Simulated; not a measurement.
# KZn5Ir: a trial structure relaxed, part 3 of 3

Aim: relax KZn5Ir from this start, YbGa5Co type (P4/mmm, No. 123), and see where it ends.

DFT PBE, scalar-relativistic, plane waves, PAW. The steps go on from the part before.

**4. Relaxing cell and atoms (candidate A)**

The input, input.yaml:

```yaml
crystal:
  lattice:
    - [4.4000216581, 0.0, 0.0]
    - [0.0, 4.4000216581, 0.0]
    - [0.0, 0.0, 7.6705810354]
  atoms:
    - { symbol: K, position: [0.0, 0.0, 0.0] }
    - { symbol: Zn, position: [0.5, 0.5, 0.0] }
    - { symbol: Zn, position: [0.5, 0.0, 0.3290681163] }
    - { symbol: Zn, position: [0.0, 0.5, 0.3290681163] }
    - { symbol: Zn, position: [0.5, 0.0, 0.6709318837] }
    - { symbol: Zn, position: [0.0, 0.5, 0.6709318837] }
    - { symbol: Ir, position: [0.0, 0.0, 0.5] }
basis:
  ecutwfc: 420
kpoints:
  mp_grid: { grid: [8, 8, 6] }
hamiltonian:
  xc: pbe
scf:
  occupations: { method: gaussian, width: 0.1 }
output:
  forces: true
  stress: true
  eigenvalues: true
relax:
  adjacent_minimum: "off"
  f_tol: 0.01
  max_steps: 80
  cell: { stress_tol: 0.05 }
```

Run with:

```console
$ dft run input.yaml --threads 1 --pin off --max-ram 2560MiB --backend cpu --events-out ev --progress --plain --runs-dir out
```

Output:

```text
Warning: RAYON_NUM_THREADS=1 ignored (pool sized by the plan → 1); use --threads N
Engine: dft, aarch64-unknown-linux-gnu
Pseudopotentials: kind: paw
Pseudopotential: K, paw, valence charge 9, recommended cutoff 420 eV (normal), K.paw
Pseudopotential: Zn, paw, valence charge 12, recommended cutoff 420 eV (normal), Zn.paw
Pseudopotential: Ir, paw, valence charge 17, recommended cutoff 420 eV (normal), Ir.paw
Functional definition: PBE
  parameter kappa = 0.804
  parameter beta = 0.06672455060314922
  exchange = pbe_x(kappa = kappa, mu = beta*pi^2/3)
  correlation = pbe_c(beta = beta)
Crystal: 7 atoms, lattice volume = 148.504 Å³
Basis set: ecut = 420 eV, 2937 PW (Γ), exchange–correlation on 60×60×108 points (8 copies of the dense FFT grid, shifted against one another)
Bands: 52, of which v1, the nominal top of the filled ones, is band 43 counted from 1 (42 counted from 0)
Symmetry: 16 space group operations
Space group: P4/mmm (ITA 123), of the structure as read, at distance tolerance 5.3e-5 Å
k-points: 60 of 384
Non-local potential: K, projectors of the file, l = 0: 3, l = 1: 2, l = 2: 2
Non-local potential: Zn, projectors of the file, l = 0: 2, l = 1: 2, l = 2: 3, l = 3: 1
Non-local potential: Ir, projectors of the file, l = 0: 3, l = 1: 2, l = 2: 2, l = 3: 1
PAW form: soft (Blöchl's): semilocal exchange-correlation on the pseudo side does not see the compensation charge
PAW one-centre angular grid: K, 110 points (default); XC on 64 Gauss nodes
PAW one-centre angular grid: Zn, 590 points (default); XC on 64 Gauss nodes
PAW one-centre angular grid: Ir, 590 points (default); XC on 64 Gauss nodes
Initial density: superposition of atomic densities (neutral atoms: chi_scale 0, normalization atom), corrected by the library's trained network
Initial wavefunctions: pseudopotential atomic-orbital guess
Functional: x = pbe(κ = 0.804, μ = 0.2195149727645171), c = pbe(β = 0.06672455060314922)
SCF iter   1: F=—  HF=-30067.456213 eV  |F-HF|=—  |Δ(HF+E_count)|=         —  Δρ=2.12e-3  dr2=2.17e-2  ethr=1.77e-3  ⟨swp⟩=9.2  Hψ=12832  notcnv=0  defer=8
preconditioner: auto → Kerker (q_TF=auto, 2.491 Å⁻¹)  [metal: Δε(μ)=0.007 eV  Ē_g=9.479 eV  σ=0.100 eV  W_gap=0.04  n_scr=38 (ndim 8)  ℏωp=26.6 eV  f_vac=0.009  D(μ)=3.24/eV (n_scr^D=16)]
SCF iter   2: F=—  HF=-30067.455973 eV  |F-HF|=—  |Δ(HF+E_count)|=   2.40e-4  Δρ=1.41e-3  dr2=1.36e-2  ethr=2.52e-5  ⟨swp⟩=1.6  Hψ=3807  notcnv=0  defer=9
SCF iter   3: F=—  HF=-30067.454448 eV  |F-HF|=—  |Δ(HF+E_count)|=   1.52e-3  Δρ=9.97e-4  dr2=1.57e-3  ethr=1.58e-5  ⟨swp⟩=2.0  Hψ=4955  notcnv=0  defer=9
SCF iter   4: F=—  HF=-30067.453909 eV  |F-HF|=—  |Δ(HF+E_count)|=   5.39e-4  Δρ=4.45e-4  dr2=4.45e-4  ethr=1.82e-6  ⟨swp⟩=2.0  Hψ=4816  notcnv=0  defer=9
SCF iter   5: F=—  HF=-30067.453850 eV  |F-HF|=—  |Δ(HF+E_count)|=   5.91e-5  Δρ=1.70e-4  dr2=1.76e-4  ethr=5.17e-7  ⟨swp⟩=2.0  Hψ=4939  notcnv=0  defer=9
SCF iter   6: F=—  HF=-30067.453811 eV  |F-HF|=—  |Δ(HF+E_count)|=   3.91e-5  Δρ=7.37e-5  dr2=1.99e-5  ethr=2.05e-7  ⟨swp⟩=2.0  Hψ=4823  notcnv=0  defer=9
SCF iter   7: F=—  HF=-30067.453783 eV  |F-HF|=—  |Δ(HF+E_count)|=   2.80e-5  Δρ=4.88e-5  dr2=2.48e-6  ethr=2.32e-8  ⟨swp⟩=2.0  Hψ=5218  notcnv=0  defer=9
SCF iter   8: F=—  HF=-30067.453782 eV  |F-HF|=—  |Δ(HF+E_count)|=   6.96e-7  Δρ=1.95e-5  dr2=6.07e-7  ethr=2.89e-9  ⟨swp⟩=2.0  Hψ=5039  notcnv=0  defer=9
SCF iter   9: F=-30067.453782 eV  HF=-30067.453782 eV  |F-HF|=4.22e-8  |Δ(HF+E_count)|=   5.67e-8  Δρ=5.96e-6  dr2=9.60e-8  ethr=1.16e-10  ⟨swp⟩=7.9  Hψ=14292  notcnv=0
SCF 1 converged in 9 iterations: F = -30067.453782 eV  dr2 = 9.60e-8
relax step   1: F+E_penalty+E_count = -30067.45378235 eV  Δ(F+E_penalty+E_count) = +0.000e0 eV  max|allowed force component| = 2.474e-2 eV/Å  Δτ_max = 0.0000 Å  P = -0.110 GPa  Ω = 148.504 Å³  (9 SCF iters, dr2 threshold 1.00e-7 eV, accepted)
Crystal: 7 atoms, lattice volume = 148.015 Å³
Initial density: handed on by an earlier stage of this run
Initial wavefunctions: those handed on with the density
iter 1 solved again at ethr=5.12e-7 eV; its pass at ethr=3.10e-3 eV (dr2=4.40e-4 eV) is discarded
SCF iter   1: F=—  HF=-30067.455829 eV  |F-HF|=—  |Δ(HF+E_count)|=         —  Δρ=3.41e-4  dr2=4.27e-4  ethr=5.12e-7  ⟨swp⟩=2.9  Hψ=14388  notcnv=0
preconditioner: auto → Kerker (q_TF=auto, 2.492 Å⁻¹)  [metal: Δε(μ)=0.006 eV  Ē_g=9.497 eV  σ=0.100 eV  W_gap=0.03  n_scr=38 (ndim 8)  ℏωp=26.6 eV  f_vac=0.009  D(μ)=3.25/eV (n_scr^D=16)]
SCF iter   2: F=—  HF=-30067.455795 eV  |F-HF|=—  |Δ(HF+E_count)|=   3.41e-5  Δρ=1.82e-4  dr2=1.72e-4  ethr=4.96e-7  ⟨swp⟩=1.0  Hψ=3120  notcnv=0
SCF iter   3: F=—  HF=-30067.455756 eV  |F-HF|=—  |Δ(HF+E_count)|=   3.85e-5  Δρ=1.42e-4  dr2=4.50e-5  ethr=2.01e-7  ⟨swp⟩=2.3  Hψ=5042  notcnv=0
SCF iter   4: F=—  HF=-30067.455740 eV  |F-HF|=—  |Δ(HF+E_count)|=   1.60e-5  Δρ=4.23e-5  dr2=1.21e-5  ethr=5.23e-8  ⟨swp⟩=2.0  Hψ=4787  notcnv=0
SCF iter   5: F=—  HF=-30067.455737 eV  |F-HF|=—  |Δ(HF+E_count)|=   2.94e-6  Δρ=2.76e-5  dr2=1.28e-6  ethr=1.41e-8  ⟨swp⟩=2.0  Hψ=5044  notcnv=0
SCF iter   6: F=-30067.455737 eV  HF=-30067.455737 eV  |F-HF|=1.16e-7  |Δ(HF+E_count)|=   2.85e-7  Δρ=1.04e-5  dr2=1.37e-7  ethr=3.89e-10  ⟨swp⟩=6.2  Hψ=12851  notcnv=0
SCF 2 converged in 6 iterations: F = -30067.455737 eV  dr2 = 1.37e-7
relax step   2: F+E_penalty+E_count = -30067.45573678 eV  Δ(F+E_penalty+E_count) = -1.954e-3 eV  max|allowed force component| = 1.181e-2 eV/Å  Δτ_max = 0.0060 Å  P = -0.078 GPa  Ω = 148.015 Å³  energy of the carried Pulay correction = +1.862e-4 eV  (6 SCF iters, dr2 threshold 3.34e-7 eV, accepted)
Crystal: 7 atoms, lattice volume = 147.218 Å³
iter 1 solved again at ethr=1.23e-6 eV; its pass at ethr=3.10e-3 eV (dr2=1.06e-3 eV) is discarded
SCF iter   1: F=—  HF=-30067.457197 eV  |F-HF|=—  |Δ(HF+E_count)|=         —  Δρ=5.13e-4  dr2=9.03e-4  ethr=1.23e-6  ⟨swp⟩=2.0  Hψ=15708  notcnv=0
preconditioner: auto → Kerker (q_TF=auto, 2.494 Å⁻¹)  [metal: Δε(μ)=0.013 eV  Ē_g=9.510 eV  σ=0.100 eV  W_gap=0.07  n_scr=38 (ndim 8)  ℏωp=26.7 eV  f_vac=0.010  D(μ)=3.28/eV (n_scr^D=16)]
SCF iter   2: F=—  HF=-30067.457119 eV  |F-HF|=—  |Δ(HF+E_count)|=   7.83e-5  Δρ=2.74e-4  dr2=3.72e-4  ethr=1.05e-6  ⟨swp⟩=1.0  Hψ=3120  notcnv=0
SCF iter   3: F=—  HF=-30067.457092 eV  |F-HF|=—  |Δ(HF+E_count)|=   2.62e-5  Δρ=1.96e-4  dr2=9.39e-5  ethr=4.33e-7  ⟨swp⟩=2.3  Hψ=5102  notcnv=0
SCF iter   4: F=—  HF=-30067.457030 eV  |F-HF|=—  |Δ(HF+E_count)|=   6.18e-5  Δρ=6.98e-5  dr2=2.62e-5  ethr=1.09e-7  ⟨swp⟩=2.0  Hψ=4863  notcnv=0
SCF iter   5: F=—  HF=-30067.457024 eV  |F-HF|=—  |Δ(HF+E_count)|=   6.84e-6  Δρ=3.02e-5  dr2=2.01e-6  ethr=3.05e-8  ⟨swp⟩=2.0  Hψ=4723  notcnv=0
SCF iter   6: F=—  HF=-30067.457023 eV  |F-HF|=—  |Δ(HF+E_count)|=   3.09e-7  Δρ=1.24e-5  dr2=3.26e-7  ethr=2.34e-9  ⟨swp⟩=2.0  Hψ=4984  notcnv=0
SCF iter   7: F=-30067.457023 eV  HF=-30067.457023 eV  |F-HF|=1.09e-7  |Δ(HF+E_count)|=   5.80e-8  Δρ=8.01e-6  dr2=6.70e-8  ethr=1.65e-10  ⟨swp⟩=6.2  Hψ=12389  notcnv=0
SCF 3 converged in 7 iterations: F = -30067.457023 eV  dr2 = 6.70e-8
relax step   3: F+E_penalty+E_count = -30067.45702327 eV  Δ(F+E_penalty+E_count) = -1.286e-3 eV  max|allowed force component| = 3.484e-3 eV/Å  Δτ_max = 0.0078 Å  P = +0.028 GPa  Ω = 147.218 Å³  energy of the carried Pulay correction = +4.915e-4 eV  (7 SCF iters, dr2 threshold 1.42e-7 eV, accepted)
Initial wavefunctions: pseudopotential atomic-orbital guess (no wavefunctions were taken with the density)
iter 1 solved again at ethr=3.59e-7 eV; its pass at ethr=3.10e-3 eV (dr2=3.09e-4 eV) is discarded
SCF iter   1: F=—  HF=-30067.456553 eV  |F-HF|=—  |Δ(HF+E_count)|=         —  Δρ=2.18e-5  dr2=1.60e-7  ethr=3.59e-7  ⟨swp⟩=3.0  Hψ=20707  notcnv=0
eigensolver tolerance schedule: the retry pair's looser diagonalisation over-reported the residual by 1931.99 of it (diagonalisation noise at 0.29 of the residual, at the tolerance the schedule requests for it); recorded, not acted on — ethr = c·dr2/N_el stays at c = 1.0e-1
preconditioner: auto → Kerker (q_TF=auto, 2.494 Å⁻¹)  [metal: Δε(μ)=0.013 eV  Ē_g=9.514 eV  σ=0.100 eV  W_gap=0.07  n_scr=38 (ndim 8)  ℏωp=26.7 eV  f_vac=0.009  D(μ)=3.28/eV (n_scr^D=16)]
SCF iter   2: F=—  HF=-30067.456525 eV  |F-HF|=—  |Δ(HF+E_count)|=   2.85e-5  Δρ=2.30e-5  dr2=3.52e-7  ethr=1.86e-10  ⟨swp⟩=2.3  Hψ=5884  notcnv=0
SCF iter   3: F=—  HF=-30067.456525 eV  |F-HF|=—  |Δ(HF+E_count)|=   1.56e-9  Δρ=7.76e-6  dr2=3.96e-8  ethr=1.86e-10  ⟨swp⟩=2.0  Hψ=4839  notcnv=0
SCF iter   4: F=—  HF=-30067.456525 eV  |F-HF|=—  |Δ(HF+E_count)|=   1.08e-8  Δρ=1.13e-6  dr2=2.79e-9  ethr=4.61e-11  ⟨swp⟩=2.0  Hψ=5156  notcnv=0
SCF iter   5: F=—  HF=-30067.456525 eV  |F-HF|=—  |Δ(HF+E_count)|=   2.93e-9  Δρ=4.70e-7  dr2=8.12e-10  ethr=3.25e-12  ⟨swp⟩=2.0  Hψ=5148  notcnv=0
SCF iter   6: F=—  HF=-30067.456525 eV  |F-HF|=—  |Δ(HF+E_count)|=  4.07e-10  Δρ=4.09e-7  dr2=2.94e-10  ethr=1.00e-12  ⟨swp⟩=2.0  Hψ=5138  notcnv=0
SCF iter   7: F=—  HF=-30067.456525 eV  |F-HF|=—  |Δ(HF+E_count)|=  2.55e-11  Δρ=2.23e-7  dr2=7.81e-11  ethr=1.00e-12  ⟨swp⟩=2.0  Hψ=4252  notcnv=0
SCF iter   8: F=-30067.456525 eV  HF=-30067.456525 eV  |F-HF|=7.28e-12  |Δ(HF+E_count)|=  3.64e-12  Δρ=4.34e-8  dr2=8.55e-12  ethr=1.00e-12  ⟨swp⟩=4.3  Hψ=10710  notcnv=0
SCF 4 converged in 8 iterations: F = -30067.456525 eV  dr2 = 8.55e-12
relax step   4: F+E_penalty+E_count = -30067.45652473 eV  Δ(F+E_penalty+E_count) = +4.985e-4 eV  max|allowed force component| = 3.597e-3 eV/Å  Δτ_max = 0.0000 Å  P = +0.028 GPa  Ω = 147.218 Å³  stress off target by 3.59e-2 GPa  SCF on the basis re-selected at this cell (its energy is not comparable with the rows above)  (8 SCF iters)
basis re-selected at this cell: Δ(F+E_penalty+E_count) = +4.985e-4 eV, ΔP = +0.000 GPa vs the last step (what re-selecting the basis moved, of the pressure what is left beyond the Pulay correction that the steps carried, after the strain that the cell walked since its last selection, with what the two solves' SCF thresholds leave and, on support functions, any second-order correction that the steps lacked; it is no measure of the basis error at this ecutwfc). This SCF's stress stands 3.59e-2 GPa from its target on what of the cell is left free (relax.cell.stress_tol is 5.00e-2 GPa) and its largest allowed force component is 3.60e-3 eV/Å (relax.f_tol is 1.00e-2 eV/Å): within both
SCF converged after 8 iterations
Free energy (F): -30067.456525 eV
Harris-Foulkes:  -30067.456525 eV  (|F-HF|=7.28e-12)
Internal energy: -30067.440131 eV  (E = F + TS)
E sigma→0 (E₀):  -30067.448328 eV
Entropy (-TS):   -0.016394 eV (-2.342 meV/atom)
Fermi energy:    8.566789 eV
--- Per-component energies (eV) ---
  E_band       = -290.413687
  E_kinetic    = 1529.827402
  E_local      = -12195.746527  (includes V_loc(G=0)·N_el)
  E_nonlocal   = 3146.589984
  E_hartree    = 5089.701877
  E_xc         = -1086.601628
  E_vxc        = -720.680737  (∫ρ·V_xc dr)
  E_paw        = -19135.241407  (= ΣΔE_a)
  E_vpaw       = -2229.805865  (= ΣTr[D̂ρ^β])
  E_aug_tail   = -0.001749  (compensation charges beyond the density's cutoff)
  E_ewald      = -7415.968082
  E_smearing   = -0.016394  (= −TS)
  E_closure    = -0.000000  (closes the sum)
  Σ components = -30067.456525   (vs F -30067.456525, Δ=0.00e0)
--- Forces (eV/Å), atoms counted from 1 ---
  atom   1  K     -0.00000000     0.00000000     0.00000000
  atom   2  Zn     0.00000000    -0.00000000     0.00000000
  atom   3  Zn    -0.00000000     0.00000000    -0.00359748
  atom   4  Zn     0.00000000    -0.00000000    -0.00359748
  atom   5  Zn     0.00000000    -0.00000000     0.00359748
  atom   6  Zn    -0.00000000     0.00000000     0.00359748
  atom   7  Ir     0.00000000     0.00000000     0.00000000
  max |Σ_I F_I| component: 8.33e-17 eV/Å
--- Stress (GPa, compression-positive) ---
        0.024699      -0.000000       0.000000
       -0.000000       0.024699      -0.000000
        0.000000      -0.000000       0.035932
  P = ⅓ Tr σ = 0.0284 GPa (0.284 kbar)
--- Band table (eV; the first three rows and the last of 60) ---
  k-point 0: bands = ["-82.8680", "-39.7891", "-39.7891", "-39.7857", "-21.8878", "-5.4883", "-5.4883", "-5.4417", "0.3640", "1.1709", "1.1973", "1.2787", "1.3477", "1.3656", "1.3656", "1.3683", "1.3781", "1.4362", "1.4362", "1.5140", "1.5367", "1.5729", "1.6166", "1.6448", "1.6448", "1.7151", "1.7151", "1.7923", "1.8857", "1.8857", "1.8927", "2.0072", "2.0275", "2.0492", "3.9135", "4.0799", "4.5672", "5.9701", "5.9701", "6.7504", "7.0857", "8.8754", "8.8754", "9.8332", "10.4636", "11.7193", "11.7839", "12.4699", "12.4699", "12.6472", "12.6472", "13.2404"]
  k-point 1: bands = ["-82.8680", "-39.7891", "-39.7891", "-39.7857", "-21.8878", "-5.4883", "-5.4883", "-5.4433", "0.4070", "1.1844", "1.2026", "1.2837", "1.3438", "1.3438", "1.3527", "1.3606", "1.3641", "1.4634", "1.4634", "1.5167", "1.5318", "1.5567", "1.6329", "1.6469", "1.6469", "1.7137", "1.7137", "1.7914", "1.8793", "1.8793", "1.8926", "2.0085", "2.0275", "2.0492", "3.2726", "4.5675", "4.8320", "5.9733", "5.9733", "6.7674", "7.0857", "8.8950", "8.8950", "9.6441", "10.3591", "10.7131", "11.9022", "11.9022", "13.0469", "13.3462", "13.3710", "13.3710"]
  k-point 2: bands = ["-82.8680", "-39.7891", "-39.7891", "-39.7857", "-21.8878", "-5.4883", "-5.4883", "-5.4464", "0.5024", "1.2140", "1.2211", "1.2978", "1.3176", "1.3176", "1.3261", "1.3416", "1.3627", "1.4998", "1.4998", "1.5215", "1.5216", "1.5420", "1.6524", "1.6570", "1.6570", "1.7060", "1.7060", "1.7897", "1.8660", "1.8660", "1.8925", "2.0109", "2.0275", "2.0492", "2.7507", "4.5681", "5.6416", "5.9798", "5.9798", "6.8302", "7.0857", "8.9370", "8.9370", "9.1648", "9.4203", "11.0551", "11.4697", "11.4697", "13.4169", "13.7006", "14.2026", "14.2544"]
  k-point 59: bands = ["-82.8680", "-39.7902", "-39.7902", "-39.7851", "-21.8789", "-5.5886", "-5.5886", "-5.4094", "1.0936", "1.2715", "1.2715", "1.3059", "1.3120", "1.3627", "1.3704", "1.3770", "1.3770", "1.3957", "1.3957", "1.4140", "1.5937", "1.5937", "1.6845", "1.6941", "1.7229", "1.7229", "1.7380", "1.7613", "1.7613", "1.8866", "1.9045", "1.9913", "1.9913", "4.7472", "4.7472", "4.8854", "5.1260", "5.2062", "5.2062", "5.2427", "6.8600", "7.1891", "7.9688", "8.3106", "8.3106", "8.8696", "10.0718", "10.0718", "10.8613", "12.9901", "12.9901", "13.2984"]
--- Relaxed structure (3 steps of the walk, 3 accepted, 1 SCFs on fresh bases) ---
  F+E_penalty+E_count = -30067.45652473 eV   max|allowed force component| = 3.597e-3 eV/Å   (the final SCF, on the basis selected at the relaxed cell)
  cell:  # Å, volume = 147.2181 Å³
    - [4.407949821952351, 1.3001876581093418e-33, 1.4002020933485219e-33]
    - [1.3001876581093418e-33, 4.407949821952351, 5.200750632437367e-33]
    - [2.440979717269031e-33, 9.066496092713545e-33, 7.57683814469024]
  atoms:
    - { symbol: K, position: [8.873381522941907e-34, 4.250078135300296e-35, -1.6153772333645323e-20] }
    - { symbol: Zn, position: [0.5, 0.5, -1.615377233364533e-20] }
    - { symbol: Zn, position: [0.5, -9.477185726991489e-36, 0.32726611010214923] }
    - { symbol: Zn, position: [-4.661407536440853e-34, 0.5, 0.32726611010214923] }
    - { symbol: Zn, position: [0.5, -9.477185726991575e-36, 0.6727338898978507] }
    - { symbol: Zn, position: [-4.558819443519811e-34, 0.5, 0.6727338898978507] }
    - { symbol: Ir, position: [-4.45623135059877e-34, -1.9735995019095933e-35, 0.5] }
```

Run time: 3.9 min. Hardware: 1 thread of Arm Neoverse N1, shared host; peak memory 0.62 GiB.

The steps of the relaxation:

```
step  energy from step 1 (eV/cell)  largest force component (eV/Å)  pressure (GPa)  volume (Å³)
   1                        0.0000                          0.0247           -0.11       148.50
   2                       -0.0020                          0.0118           -0.08       148.02
   3                       -0.0032                          0.0035            0.03       147.22
   4                       -0.0027                          0.0036            0.03       147.22
```

Step 1 is the start. Step 4 repeats the geometry before it on a plane-wave basis chosen anew for that cell, so its energy need not be comparable with the rows above.

|  | before | after | change |
| --- | --- | --- | --- |
| a (Å) | 4.400 | 4.408 | +0.2 % |
| b (Å) | 4.400 | 4.408 | +0.2 % |
| c (Å) | 7.671 | 7.577 | -1.2 % |
| volume (Å³/atom) | 21.21 | 21.03 | -0.9 % |
| shortest distance (Å) | 2.561 | 2.563 | +0.1 % |
| space group (0.01 Å) | P4/mmm | P4/mmm | same |

Forces and stress were held to the start's 16 operations: a distortion of lower symmetry was not tested.

**5. Ranking**

This closing draws on all 3 parts.

Formation energies count from the elements, computed with the same settings in runs not shown here.

Rows marked E are candidates relaxed earlier by the same steps.

| candidate | start | space group at the end | atoms | volume (Å³/atom) | energy above the lowest (meV/atom) | gap on the mesh (eV) | formation energy (eV/atom) |
| --- | --- | --- | --- | --- | --- | --- | --- |
| E2 | TbIn5Rh type (P4/mmm, No. 123) | P4/mmm | 7 | 21.04 | 0.0 | 0.00 | +0.114 |
| A | YbGa5Co type (P4/mmm, No. 123) | P4/mmm | 7 | 21.03 | 0.0 | 0.00 | +0.114 |
| E1 | ZnPd5Se type (P4/mmm, No. 123) | P4/mmm | 7 | 22.25 | 62.5 | 0.00 | +0.177 |

**Reading.** E2 and A end within 0.1 meV/atom of each other in the same space group, most likely the same structure. Other structures, not tried here, may lie lower. The lowest formation energy here, +0.11 eV/atom, is positive, so the elements lie lower than the structures tried; another structure of the compound can lie lower. Spin-orbit coupling is left out for Ir.
